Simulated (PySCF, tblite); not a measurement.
# C7H9GeNO: geometry, infrared bands and NMR shifts

Aim: predict the infrared bands and NMR shifts of C7H9GeNO (`C#CC#[C][GeH2][N](C=O)CC`).

The runs use tblite 0.8.0 and PySCF 2.14.0, with density-fitted response routines of our own; the level of theory stands in each step. All values are computed, except where a source is named. Atoms are numbered from 0 throughout.

## Step 1: The starting structure

19 atoms, charge 0, multiplicity 1; geometry from: force field or distance geometry start.

Bonds of the start (Å): C0–C1 1.22, C1–C2 1.42, C2–C3 1.21, C3–Ge4 1.91, Ge4–N5 1.87, N5–C6 1.41, C6–O7 1.25, N5–C8 1.47, C8–C9 1.54, C0–H10 1.05, Ge4–H11 1.54, Ge4–H12 1.54, C6–H13 1.09, C8–H14 1.09, C8–H15 1.11, C9–H16 1.11, C9–H17 1.11, C9–H18 1.10.

## Step 2: Geometry optimisation with GFN2-xTB

The job: settings as JSON, then the geometry in Å.

```
{"job": {"kind": "relax", "xc": "GFN2-xTB", "basis": "xTB"}, "charge": 0, "multiplicity": 1}
C      4.701900     1.170100     1.143400
C      3.724200     0.527500     0.788500
C      2.609700    -0.240000     0.373900
C      1.648600    -0.867800    -0.017500
Ge     0.147300    -1.873800    -0.629200
N     -1.251800    -0.643000    -0.772200
C     -2.551700    -0.982400    -1.209700
O     -2.896400    -2.134600    -1.540500
C     -1.036600     0.766600    -0.416100
C     -1.364500     0.935100     1.076800
H      5.528800     1.750800     1.431500
H     -0.276800    -2.911900     0.431400
H      0.438300    -2.589100    -1.956500
H     -3.313700    -0.198200    -1.258000
H     -0.007100     1.038000    -0.646300
H     -1.717300     1.422000    -0.997600
H     -2.437700     0.656700     1.158700
H     -1.214300     1.986300     1.410700
H     -0.740900     0.212000     1.621100
```

The run is started by

```
> OMP_NUM_THREADS=1 python probes_run.py task.json out
```

The driver reads the jobs from task.json and runs them one after another.

Log:

```text
step      E/eV     max force
  0    -771.47428    2.888
  1    -771.64436    2.746
  2    -771.75228    1.742
  3    -771.79549    1.451
  4    -771.83722    1.058
  5    -771.86633    1.379
  6    -771.90132    0.608
  7    -771.92980    0.426
  8    -771.94804    0.415
  9    -771.96178    0.396
 10    -771.97918    0.298
 11    -771.99371    0.299
 12    -772.01024    0.406
 13    -772.02856    0.424
 14    -772.04467    0.330
 15    -772.05518    0.219
 16    -772.06320    0.171
 17    -772.07101    0.235
 18    -772.07947    0.263
 19    -772.08675    0.204
 20    -772.09181    0.161
 21    -772.09505    0.152
 22    -772.09722    0.102
 23    -772.09880    0.080
 24    -772.09986    0.087
 25    -772.10059    0.081
 26    -772.10115    0.051
 27    -772.10164    0.050
 28    -772.10217    0.060
 29    -772.10279    0.071
 30    -772.10344    0.056
 31    -772.10403    0.050
 32    -772.10454    0.056
 33    -772.10505    0.064
 34    -772.10558    0.049
 35    -772.10603    0.049
 36    -772.10635    0.046
 37    -772.10664    0.062
 38    -772.10697    0.054
 39    -772.10728    0.045
 40    -772.10750    0.040
 41    -772.10765    0.043
 42    -772.10778    0.045
 43    -772.10790    0.027
 44    -772.10799    0.021
 45    -772.10806    0.021
 46    -772.10812    0.030
 47    -772.10820    0.030
 48    -772.10826    0.018
 49    -772.10832    0.020
 50    -772.10837    0.022
 51    -772.10842    0.018
 52    -772.10849    0.019
 53    -772.10855    0.015
 54    -772.10859    0.017
 55    -772.10864    0.015
 56    -772.10869    0.019
 57    -772.10875    0.019
 58    -772.10881    0.023
 59    -772.10887    0.023
 60    -772.10893    0.018
 61    -772.10898    0.013
 62    -772.10902    0.015
 63    -772.10905    0.019
 64    -772.10910    0.020
 65    -772.10914    0.016
 66    -772.10919    0.014
 67    -772.10922    0.014
 68    -772.10926    0.014
 69    -772.10929    0.012
 70    -772.10931    0.012
 71    -772.10932    0.010
```

Relaxation path: (not every step is listed)

| step | energy from step 0 (eV) | largest force (eV/Å) |
| --- | --- | --- |
| 0 | 0.0000 | 2.8877 |
| 1 | -0.1701 | 2.7461 |
| 2 | -0.2780 | 1.7418 |
| 3 | -0.3212 | 1.4511 |
| 4 | -0.3629 | 1.0583 |
| 5 | -0.3920 | 1.3786 |
| 6 | -0.4270 | 0.6075 |
| 7 | -0.4555 | 0.4257 |
| 8 | -0.4738 | 0.4154 |
| 13 | -0.5543 | 0.4237 |
| 18 | -0.6052 | 0.2634 |
| 23 | -0.6245 | 0.0800 |
| 28 | -0.6279 | 0.0604 |
| 33 | -0.6308 | 0.0643 |
| 38 | -0.6327 | 0.0539 |
| 43 | -0.6336 | 0.0273 |
| 48 | -0.6340 | 0.0180 |
| 53 | -0.6343 | 0.0151 |
| 58 | -0.6345 | 0.0228 |
| 63 | -0.6348 | 0.0188 |
| 66 | -0.6349 | 0.0139 |
| 67 | -0.6349 | 0.0145 |
| 68 | -0.6350 | 0.0136 |
| 69 | -0.6350 | 0.0123 |
| 70 | -0.6350 | 0.0117 |
| 71 | -0.6350 | 0.0103 |

Distances of close pairs at the start and the end, largest changes first:

| bond | before (Å) | after (Å) | change (Å) |
| --- | --- | --- | --- |
| N5–C6 | 1.413 | 1.326 | -0.087 |
| C1–C2 | 1.415 | 1.359 | -0.057 |
| Ge4–H11 | 1.543 | 1.493 | -0.050 |
| Ge4–H12 | 1.536 | 1.492 | -0.044 |
| C6–O7 | 1.247 | 1.220 | -0.028 |
| N5–C8 | 1.470 | 1.442 | -0.028 |
| C9–H17 | 1.113 | 1.087 | -0.026 |
| C9–H16 | 1.112 | 1.088 | -0.024 |

The next job starts from the end point, and lists it.

## Step 3: Vibrational analysis with GFN2-xTB

The job: settings as JSON, then the geometry in Å.

```
{"job": {"kind": "ir", "xc": "GFN2-xTB", "basis": "xTB"}, "charge": 0, "multiplicity": 1}
C      4.571973     1.069414     1.094289
C      3.626665     0.415169     0.732814
C      2.553475    -0.308434     0.319479
C      1.592658    -0.951494    -0.051829
Ge     0.064385    -1.913446    -0.650958
N     -1.205845    -0.527165    -0.782212
C     -2.333594    -1.070981    -1.217628
O     -2.379823    -2.266113    -1.457078
C     -1.089658     0.853214    -0.380979
C     -1.378457     1.024008     1.106908
H      5.398203     1.632839     1.409581
H     -0.367988    -2.891113     0.391778
H      0.326274    -2.468963    -2.010340
H     -3.196265    -0.401725    -1.360688
H     -0.068373     1.181566    -0.594611
H     -1.784980     1.457556    -0.972883
H     -2.391129     0.699204     1.336599
H     -1.268629     2.066643     1.393204
H     -0.678696     0.424237     1.687093
```

Log:

```text
mode    cm-1     km/mol
  1      34.4      0.28
  2      42.5      0.61
  3      57.6      0.19
  4     114.8      1.41
  5     135.1      4.41
  6     148.1      4.48
  7     168.4     30.70
  8     200.8      6.82
  9     233.7      0.86
 10     261.1      2.81
 11     290.4     25.27
 12     296.9     22.40
 13     369.0     43.31
 14     399.1      0.99
 15     401.3      0.52
 16     410.4      4.69
 17     478.0     41.59
 18     493.0    103.91
 19     639.5      7.22
 20     642.3     97.06
 21     646.7     33.96
 22     647.7     25.59
 23     669.8    134.54
 24     777.3    146.38
 25     822.8     12.77
 26     934.0      4.01
 27     977.9     21.61
 28    1024.1     22.04
 29    1077.3     33.13
 30    1091.6     19.00
 31    1172.2     57.37
 32    1246.6      5.91
 33    1315.8      5.95
 34    1327.2     10.65
 35    1400.0     26.43
 36    1417.0    114.09
 37    1462.0      0.92
 38    1484.7      4.12
 39    1491.3      1.60
 40    1680.3    600.95
 41    2018.9    171.85
 42    2065.7    391.77
 43    2184.8     14.53
 44    2270.4     39.60
 45    2822.3    179.15
 46    2936.8     51.66
 47    2951.8     22.03
 48    3019.2     34.87
 49    3034.0     28.30
 50    3044.4     25.31
 51    3401.2     12.29
```

The strongest bands and the atoms that carry them (share of the mass-weighted mode):

| cm⁻¹ | km/mol | atoms |
| --- | --- | --- |
| 493 | 103.9 | N5 27 %, H11 22 %, H12 21 % |
| 670 | 134.5 | H12 39 %, H11 27 % |
| 777 | 146.4 | H12 49 %, H11 48 % |
| 1417 | 114.1 | N5 39 %, C6 24 %, O7 11 % |
| 1680 | 601.0 | C6 63 %, O7 31 % |
| 2019 | 171.8 | H11 64 %, H12 36 % |
| 2066 | 391.8 | H12 63 %, H11 35 % |
| 2822 | 179.2 | H13 94 % |

## Step 4: Shielding tensors: PBE0/pcSseg-1

Settings changed since step 3:

```diff
@@ -1,2 +1,2 @@
-{"job": {"kind": "ir", "xc": "GFN2-xTB", "basis": "xTB"}, "charge": 0, "multiplicity": 1}
+{"job": {"kind": "nmr", "xc": "PBE0", "basis": "pcSseg-1"}, "charge": 0, "multiplicity": 1}
 C      4.571973     1.069414     1.094289
```

With the program's defaults for keys left out, this is: GIAO PBE0/pcSseg-1 NMR shielding, non-relativistic, gas phase.

Log:

```text
coarse grid: 76224 points
cycle   1  E = -2477.8370859959  dE =  9.392e-01  |g| = 1.218e+00  |ddm| = 4.514e+00
cycle   2  E = -2477.3378822237  dE =  4.992e-01  |g| = 1.967e+00  |ddm| = 2.956e+00
cycle   3  E = -2477.9798881261  dE = -6.420e-01  |g| = 5.288e-01  |ddm| = 2.480e+00
cycle   4  E = -2478.0299007549  dE = -5.001e-02  |g| = 1.163e-01  |ddm| = 4.461e-01
cycle   5  E = -2478.0311346396  dE = -1.234e-03  |g| = 6.982e-02  |ddm| = 1.206e-01
cycle   6  E = -2478.0321707955  dE = -1.036e-03  |g| = 2.298e-02  |ddm| = 6.631e-02
cycle   7  E = -2478.0322988110  dE = -1.280e-04  |g| = 8.241e-03  |ddm| = 2.228e-02
cycle   8  E = -2478.0323141614  dE = -1.535e-05  |g| = 1.393e-03  |ddm| = 6.801e-03
cycle   9  E = -2478.0323145590  dE = -3.976e-07  |g| = 3.733e-04  |ddm| = 1.752e-03
final grid: 162048 points
cycle  10  E = -2478.0323518318  dE = -1.583e-09  |g| = 7.300e-04  |ddm| = 3.514e-03
cycle  11  E = -2478.0323514111  dE =  4.207e-07  |g| = 1.568e-03  |ddm| = 1.737e-03
cycle  12  E = -2478.0323519507  dE = -5.397e-07  |g| = 1.039e-04  |ddm| = 1.252e-03
cycle  13  E = -2478.0323519531  dE = -2.383e-09  |g| = 2.895e-05  |ddm| = 1.063e-04
cycle  14  E = -2478.0323519533  dE = -1.810e-10  |g| = 1.336e-05  |ddm| = 3.080e-05
converged SCF energy = -2478.0323519533

GIAO shielding tensors (ppm)
atom      isotropic    diamagn.    paramagn.     s11        s22        s33       span
  0 C      113.126     263.462    -150.337     34.370     36.659    268.348    233.978
  1 C      113.105     245.557    -132.452     24.184     24.484    290.646    266.462
  2 C       85.292     247.502    -162.210     -6.227      0.308    261.797    268.024
  3 C      103.803     270.823    -167.020      6.108      9.148    296.154    290.047
  4 Ge    1497.852    2755.261   -1257.409   1417.227   1502.119   1574.211    156.984
  5 N      118.089     334.327    -216.238     10.085    138.604    205.579    195.495
  6 C       14.983     246.629    -231.646    -61.138     21.438     84.651    145.789
  7 O      -85.873     403.870    -489.743   -323.321   -194.828    260.529    583.850
  8 C      146.427     245.200     -98.772    123.776    144.055    171.450     47.674
  9 C      164.570     249.440     -84.870    147.710    159.598    186.401     38.691
 10 H       30.352      34.314      -3.962     24.822     24.963     41.271     16.449
 11 H       26.498      28.674      -2.176     19.830     21.435     38.229     18.399
 12 H       26.554      28.154      -1.600     19.273     21.831     38.557     19.284
 13 H       23.444      27.498      -4.054     20.177     23.051     27.105      6.927
 14 H       28.194      32.665      -4.471     23.767     28.499     32.316      8.549
 15 H       28.222      31.169      -2.947     23.480     27.328     33.858     10.377
 16 H       30.714      30.729      -0.015     27.029     28.791     36.323      9.294
 17 H       30.603      30.245       0.358     26.695     27.017     38.096     11.401
 18 H       30.226      32.416      -2.190     25.656     31.033     33.989      8.333
```

Wall time 2.2 min (1 thread of AMD EPYC, shared host); peak memory 1.1 GiB.

The references, computed at this level on geometries of the same kind, shield at (ppm): ¹H TMS 31.72, ¹³C TMS 186.9, ¹⁵N NH3 267.7, ¹⁷O H2O 336.1, ⁷³Ge GeMe4 1331. Their shielding less the atom's gives the shift. The references are single molecules in the gas phase, so shifts against H2O, NH3, PH3, H3PO4 or CFCl3 are not on the usual liquid scales and can be off by tens of ppm. Atoms listed in one row are averaged.

| atoms | environment | σ (ppm) | δ (ppm) |
| --- | --- | --- | --- |
| C6 | amide carbonyl carbon | 15.0 | 171.9 |
| C2 | alkyne carbon | 85.3 | 101.6 |
| C3 | alkyne carbon | 103.8 | 83.1 |
| C1 | alkyne carbon | 113.1 | 73.8 |
| C0 | terminal alkyne carbon | 113.1 | 73.8 |
| C8 | sp3 CH2 bonded to N | 146.4 | 40.5 |
| C9 | methyl carbon | 164.6 | 22.4 |
| H13 | hydrogen on an amide carbonyl carbon | 23.44 | 8.27 |
| H11, H12 | hydrogen on a germanium bonded to C, N | 26.53 | 5.19 |
| H14, H15 | hydrogen on an sp3 CH2 bonded to N | 28.21 | 3.51 |
| H10 | hydrogen on a terminal alkyne carbon | 30.35 | 1.37 |
| H16, H17, H18 | hydrogen on a methyl carbon | 30.51 | 1.20 |
| Ge4 | germanium bonded to C, N, 2 H | 1498 | -167 |
| N5 | amide-type nitrogen | 118.1 | 149.6 |
| O7 | amide-type carbonyl oxygen | -85.9 | 422.0 |

The run also stored atomic charges by several schemes (e):

| atoms | Mulliken | IAO | Hirshfeld | ESP fit |
| --- | --- | --- | --- | --- |
| C0 | -0.40 | -0.18 | -0.07 | -0.33 |
| C1 | 0.24 | -0.03 | -0.04 | -0.05 |
| C2 | 0.16 | -0.02 | -0.03 | 0.23 |
| C3 | -0.43 | -0.30 | -0.13 | -0.45 |
| Ge4 | 0.74 | 0.79 | 0.41 | 0.58 |
| N5 | -0.83 | -0.40 | -0.13 | -0.38 |
| C6 | 0.47 | 0.29 | 0.12 | 0.43 |
| O7 | -0.47 | -0.50 | -0.27 | -0.54 |
| C8 | -0.02 | -0.15 | -0.02 | 0.14 |
| C9 | -0.28 | -0.42 | -0.12 | -0.24 |

Mayer bond orders: C0–C1 2.21, C1–C2 0.89, C2–C3 2.34, C3–Ge4 0.81, Ge4–N5 0.66, N5–C6 1.22, C6–O7 1.75, N5–C8 0.91, C8–C9 1.05.

The fields below are evaluated on a grid from the run's orbitals.

Frontier orbitals at PBE0/pcSseg-1, with the share of their density that lies nearest to each atom:

| orbital | energy (eV) | lies on |
| --- | --- | --- |
| HOMO | -7.47 | N5 45 %; O7 30 % |
| LUMO | -1.30 | C0, C3 about 23 % each; C2 18 %; C1 13 % |

ELF in a plane through or near 8 of the atoms.

Values, 10 rows by 14 columns:
```
0.00 0.00 0.00 0.00 0.00 0.00 0.00 0.00 0.00 0.00 0.00 0.00 0.00 0.00
0.00 0.00 0.00 0.00 0.00 0.00 0.00 0.03 0.00 0.00 0.00 0.00 0.00 0.00
0.00 0.00 0.00 0.00 0.00 0.00 0.28 1.00 0.10 0.00 0.00 0.00 0.00 0.00
0.00 0.00 0.01 0.09 0.03 0.00 0.02 0.58 0.27 0.01 0.00 0.00 0.00 0.00
0.00 0.15 0.99 0.66 0.57 0.07 0.02 0.47 0.34 0.09 0.80 0.00 0.00 0.00
0.00 0.03 0.88 0.38 0.16 0.62 0.58 0.18 0.29 0.27 0.30 0.00 0.00 0.00
0.00 0.00 0.13 0.54 0.48 0.85 0.73 0.41 0.17 0.70 0.72 0.00 0.00 0.00
0.00 0.00 0.00 0.00 0.02 0.35 0.21 0.39 0.27 0.72 0.42 0.00 0.00 0.00
0.00 0.00 0.00 0.00 0.00 0.00 0.01 0.87 0.39 0.00 0.00 0.00 0.00 0.00
0.00 0.00 0.00 0.00 0.00 0.00 0.00 0.00 0.00 0.00 0.00 0.00 0.00 0.00
```
The map spans 16.8 Å across and 11.1 Å up, centred on the molecule. Atoms in the plane (x, y in Å): C0 (-4.8, 0.0), C1 (-3.7, -0.4), C2 (-2.4, -0.8), C3 (-1.3, -1.2), N5 (1.4, -0.3), C6 (2.7, -0.6), O7 (3.1, -1.7), H10 (-5.8, 0.4).

On the surface of density 0.002 e/bohr³ the electrostatic potential runs from -1.84 V near O7 to 1.72 V near H10.

## Step 5: Summary of results

```
                                                              quantity                                           value
                             strongest single infrared mode (GFN2-xTB)                           1680 cm⁻¹, 601 km/mol
                                          zero-point energy (GFN2-xTB)                                   83.2 kcal/mol
                                ¹³C shifts against TMS (PBE0/pcSseg-1)  171.9, 101.6, 83.1, 73.8, 73.8, 40.5, 22.4 ppm
¹H shifts against TMS (PBE0/pcSseg-1, means over atoms taken as alike)                8.27, 5.19, 3.51, 1.37, 1.20 ppm
                             ⁷³Ge shifts against GeMe4 (PBE0/pcSseg-1)                                        -167 ppm
                                ¹⁵N shifts against NH3 (PBE0/pcSseg-1)                                       149.6 ppm
                                ¹⁷O shifts against H2O (PBE0/pcSseg-1)                                       422.0 ppm
                                 surface potential, least and greatest                              -1.84 V and 1.72 V
```

**Reading.** Over 71 steps the energy fell by 0.635 eV; of the close pairs, N5–C6 changed most, 1.413 to 1.326 Å. All 51 modes are real, so the xTB geometry is a minimum. The strongest single mode, at 1680 cm⁻¹, moves mainly C6. GFN2-xTB is a fitted tight-binding method: band positions and strengths are rough. Its intensities can rank the bands wrongly. At PBE0/pcSseg-1: The widest tensor belongs to O7: span 584 ppm, with a paramagnetic part of -490 ppm. By nearest atom (PBE0/pcSseg-1), the HOMO sits on N5 45 %; O7 30 % and the LUMO on C0, C3 about 23 % each; C2 18 %. Spin-orbit coupling is left out, which matters for shieldings and couplings at and beside the heavy atoms.
